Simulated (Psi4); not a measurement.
**HF/3-21G run of SnHSCl (SMILES [SH][Sn][Cl])**

What is the vertical ionisation energy of SnHSCl at HF/3-21G? Input form: a Python script.

Program for the calculation: Psi4 1.11.

1 further run of the same task is left out (it didn't finish).

### 1 The structure to begin with

SnHSCl: 4 atoms, total charge 0, spin state singlet. As SMILES, `[SH][Sn][Cl]`. Geometry: relaxed at PBE0-D4/def2-TZVP.

Bond lengths: S1–Sn2 2.427 Å, Sn2–Cl3 2.379 Å, S1–H4 1.344 Å. Angles: S1–Sn2–Cl3 96.5°, Sn2–S1–H4 93.1°.

### 2 Energy and gradient at HF/3-21G

Input file run.py:

```python
import psi4

psi4.set_memory(1600000000)
psi4.set_num_threads(1)
psi4.core.set_output_file('psi4.out', False)

geom = psi4.geometry("""
0 1
S      0.185700     1.488500    -0.409700
Sn    -1.395700    -0.351700    -0.341800
Cl     0.088800    -1.950300     0.607800
H      1.176700     0.753300     0.123400
symmetry c1
""")

psi4.set_options({
    'basis': '3-21G',
    'puream': True,
    'e_convergence': 1e-09,
    'd_convergence': 1e-08,
    'scf_type': 'pk',
})

energy_value, wavefunction = psi4.gradient('scf', return_wfn=True)
print('gradient / Eh bohr^-1')
print(energy_value.np.round(6))
print(f'energy = {wavefunction.energy():.10f} Eh')
```

The run is started by

```sh
$ python run.py
```

psi4.out:

```text
[...]
  Running in c1 symmetry.
[...]
  Nuclear repulsion =  422.245878572273398
[...]
  Multiplicity = 1
[...]
  Nalpha       = 42
  Nbeta        = 42
[...]
    Number of basis functions: 59
[...]
   @RHF iter   1: -6849.63833349854121   -3.63487e+00   8.42568e-03 ADIIS/DIIS
[...]
   @RHF iter  11: -6849.81478748341760   -1.09139e-11   4.58894e-09 DIIS
[...]
    Orbital Energies [Eh]
    ---------------------
    Doubly Occupied:
       1A   -1034.939993     2A   -156.284247     3A   -145.429157
       4A   -145.428987     5A   -145.428715     6A   -104.089555
       7A    -91.317997     8A    -31.593680     9A    -26.968353
      10A    -26.967234    11A    -26.965930    12A    -19.135086
      13A    -19.134710    14A    -19.133445    15A    -19.132743
      16A    -19.132166    17A    -10.483046    18A     -8.918711
      19A     -7.945962    20A     -7.943126    21A     -7.942935
      22A     -6.593263    23A     -6.591372    24A     -6.588916
      25A     -5.608158    26A     -3.990700    27A     -3.988721
      28A     -3.984782    29A     -1.477453    30A     -1.475168
      31A     -1.472943    32A     -1.470825    33A     -1.467424
      34A     -1.078806    35A     -0.981484    36A     -0.612960
[...]
  @RHF Final Energy: -6849.81478748341760
   => Energetics <=
    Nuclear Repulsion Energy =            422.2458785722733978
    One-Electron Energy =              -10295.3561925818667078
    Two-Electron Energy =                3023.2955265261748536
    Total Energy =                      -6849.8147874834176037
[...]
 Multipole Moments:
 ------------------------------------------------------------------------------------
     Multipole            Electronic (a.u.)      Nuclear  (a.u.)        Total (a.u.)
 ------------------------------------------------------------------------------------
 L = 1.  Multiply by 2.5417464519 to convert [e a0] to [Debye]
 Dipole X            :        -12.6630123           11.5847276           -1.0782848
 Dipole Y            :         -2.9136231            2.9520028            0.0383797
 Dipole Z            :         -3.0581892            2.7106522           -0.3475370
 Magnitude           :                                                    1.1335577
[...]
  -Total Gradient:
     Atom            X                  Y                   Z
    ------   -----------------  -----------------  -----------------
       1       -0.010902627435    -0.010111461954    -0.000319329276
       2        0.039064358476    -0.002118121262     0.012820408271
       3       -0.017415735016     0.017984799365    -0.010907282943
       4       -0.010745995524    -0.005755216169    -0.001593796005
[...]
```

On the terminal:

```text
gradient / Eh bohr^-1
[[-0.010903 -0.010111 -0.000319]
 [ 0.039064 -0.002118  0.01282 ]
 [-0.017416  0.017985 -0.010907]
 [-0.010746 -0.005755 -0.001594]]
energy = -6849.8147874834 Eh
```

Wall time 3.9 s (1 thread of AMD EPYC 7R43 (Zen 3), shared host); peak memory 0.2 GiB.

### 3 The doublet cation, same level

Input file clhssn.xyz:

```xyz
4
ClHSSn
S      0.185700     1.488500    -0.409700
Sn    -1.395700    -0.351700    -0.341800
Cl     0.088800    -1.950300     0.607800
H      1.176700     0.753300     0.123400
```

Input file job.py:

```python
import psi4

psi4.set_memory(1600000000)
psi4.set_num_threads(1)
psi4.core.set_output_file('psi4.out', False)

with open('clhssn.xyz') as f:
    atoms = ''.join(f.readlines()[2:])
m = psi4.geometry('1 2\n' + atoms + 'symmetry c1\nno_reorient\nno_com')

options = {'basis': '3-21G', 'reference': 'uhf', 'puream': True, 'e_convergence': 1e-09, 'd_convergence': 1e-08, 'scf_type': 'pk', 'maxiter': 200}
psi4.set_options(options)

energy_value, wavefunction = psi4.gradient("scf", molecule=m, return_wfn=True)
psi4.oeprop(wavefunction, "DIPOLE", "LOWDIN_CHARGES", "QUADRUPOLE")
print('gradient / Eh bohr^-1')
print(energy_value.np.round(6))
print(f'energy = {wavefunction.energy():.10f} Eh')
for k, v in sorted(psi4.core.scalar_variables().items()):
    print(f'{k:45s} {v:18.10f}')
```

The run is started by

```sh
$ python job.py
```

psi4.out:

```text
[...]
  Running in c1 symmetry.
[...]
  Nuclear repulsion =  422.245878572273398
[...]
  Multiplicity = 2
[...]
  Nalpha       = 42
  Nbeta        = 41
[...]
    Number of basis functions: 59
[...]
   @UHF iter   1: -6849.24417419684505   -3.24071e+00   9.29109e-03 DIIS/ADIIS
[...]
   @UHF iter  23: -6849.47077591724519   -1.27329e-11   9.68245e-09 DIIS
[...]
   @S^2 Observed:                7.565941542E-01
[...]
    Orbital Energies [Eh]
    ---------------------
    Alpha Occupied:
       1A   -1035.146640     2A   -156.491015     3A   -145.635681
       4A   -145.635576     5A   -145.635276     6A   -104.271960
       7A    -91.633925     8A    -31.800581     9A    -27.174646
      10A    -27.173907    11A    -27.172473    12A    -19.341530
      13A    -19.341198    14A    -19.339874    15A    -19.339434
      16A    -19.338935    17A    -10.664990    18A     -9.238166
      19A     -8.127464    20A     -8.124873    21A     -8.124343
      22A     -6.924520    23A     -6.908203    24A     -6.906008
      25A     -5.816146    26A     -4.197114    27A     -4.196608
      28A     -4.191678    29A     -1.685590    30A     -1.682860
      31A     -1.680427    32A     -1.677316    33A     -1.675724
      34A     -1.319861    35A     -1.254661    36A     -0.861358
[...]
  @UHF Final Energy: -6849.47077591724519
   => Energetics <=
    Nuclear Repulsion Energy =            422.2458785722733978
    One-Electron Energy =              -10276.7846285177565733
    Two-Electron Energy =                3005.0679740282375860
    Total Energy =                      -6849.4707759172451915
  UHF NO Occupations:
  HONO-2 :   40  A 1.9986366
  HONO-1 :   41  A 1.9983150
[...]
  -Total Gradient:
     Atom            X                  Y                   Z
    ------   -----------------  -----------------  -----------------
       1       -0.055580307574    -0.056944666226     0.000030038648
       2        0.085085074302     0.059646694984     0.008342007695
       3       -0.012384885875     0.004039790559    -0.005090339355
       4       -0.017119883406    -0.006741819471    -0.003281707261
[...]
 Multipole Moments:
 ------------------------------------------------------------------------------------
     Multipole            Electronic (a.u.)      Nuclear  (a.u.)        Total (a.u.)
 ------------------------------------------------------------------------------------
 L = 1.  Multiply by 2.5417464519 to convert [e a0] to [Debye]
 Dipole X            :        119.7259161         -121.1834121           -1.4574960
 Dipole Y            :         50.6511123          -49.4556445            1.1954678
 Dipole Z            :         24.0793037          -24.9239758           -0.8446721
 Magnitude           :                                                    2.0656498
 L = 2.  Multiply by 1.3450342976 to convert [e a0^2] to [Debye ang]
 Quadrupole XX       :       -387.0035734          355.2115035          -31.7920699
 Quadrupole XY       :        -93.5509299           96.0911085            2.5401786
[...]
```

Standard output:

```text
gradient / Eh bohr^-1
[[-5.5580e-02 -5.6945e-02  3.0000e-05]
 [ 8.5085e-02  5.9647e-02  8.3420e-03]
 [-1.2385e-02  4.0400e-03 -5.0900e-03]
 [-1.7120e-02 -6.7420e-03 -3.2820e-03]]
energy = -6849.4707759172 Eh
CURRENT ENERGY                                  -6849.4707759172
CURRENT REFERENCE ENERGY                        -6849.4707759172
DD SOLVATION ENERGY                                 0.0000000000
HF KINETIC ENERGY                                6862.9208182484
HF POTENTIAL ENERGY                            -13712.3915941656
HF TOTAL ENERGY                                 -6849.4707759172
HF VIRIAL RATIO                                     1.9980401869
NUCLEAR REPULSION ENERGY                          422.2458785723
ONE-ELECTRON ENERGY                            -10276.7846285178
PCM POLARIZATION ENERGY                             0.0000000000
PE ENERGY                                           0.0000000000
SCF ITERATION ENERGY                            -6849.4707759172
SCF ITERATIONS                                     23.0000000000
SCF TOTAL ENERGY                                -6849.4707759172
TWO-ELECTRON ENERGY                              3005.0679740282
```

Wall time 4.5 s (1 thread of AMD EPYC 7R43 (Zen 3), shared host); peak memory 0.2 GiB.

### 4 Summary of results

At HF/3-21G:

```
                                          quantity           value
                      singlet SnHSCl: total energy  -6849.81479 Eh
                     singlet SnHSCl: dipole moment          2.88 D
                       singlet SnHSCl: HOMO energy        -9.72 eV
                       singlet SnHSCl: LUMO energy        -0.56 eV
                     singlet SnHSCl: HOMO–LUMO gap         9.15 eV
          singlet SnHSCl: largest force on an atom      2.117 eV/Å
                      doublet cation: total energy  -6849.47078 Eh
doublet cation: HOMO energy (highest over α and β)       -15.19 eV
 doublet cation: LUMO energy (lowest over α and β)        -8.24 eV
                              doublet cation: ⟨S²⟩           0.757
          doublet cation: largest force on an atom      5.360 eV/Å
vertical ionisation energy (to the doublet cation)        9.361 eV
```

In words: The vertical ionisation energy comes to 9.36 eV (903 kJ/mol). The largest force (singlet SnHSCl) is 2.12 eV/Å: the shape isn't a stationary point for this species at this level. −ε(HOMO) before ionisation, 9.72 eV, is 0.36 eV above this ionisation energy. Relativity is left out (singlet SnHSCl) although the molecule holds a heavy atom. Relativity is left out (doublet cation) although the molecule holds a heavy atom.
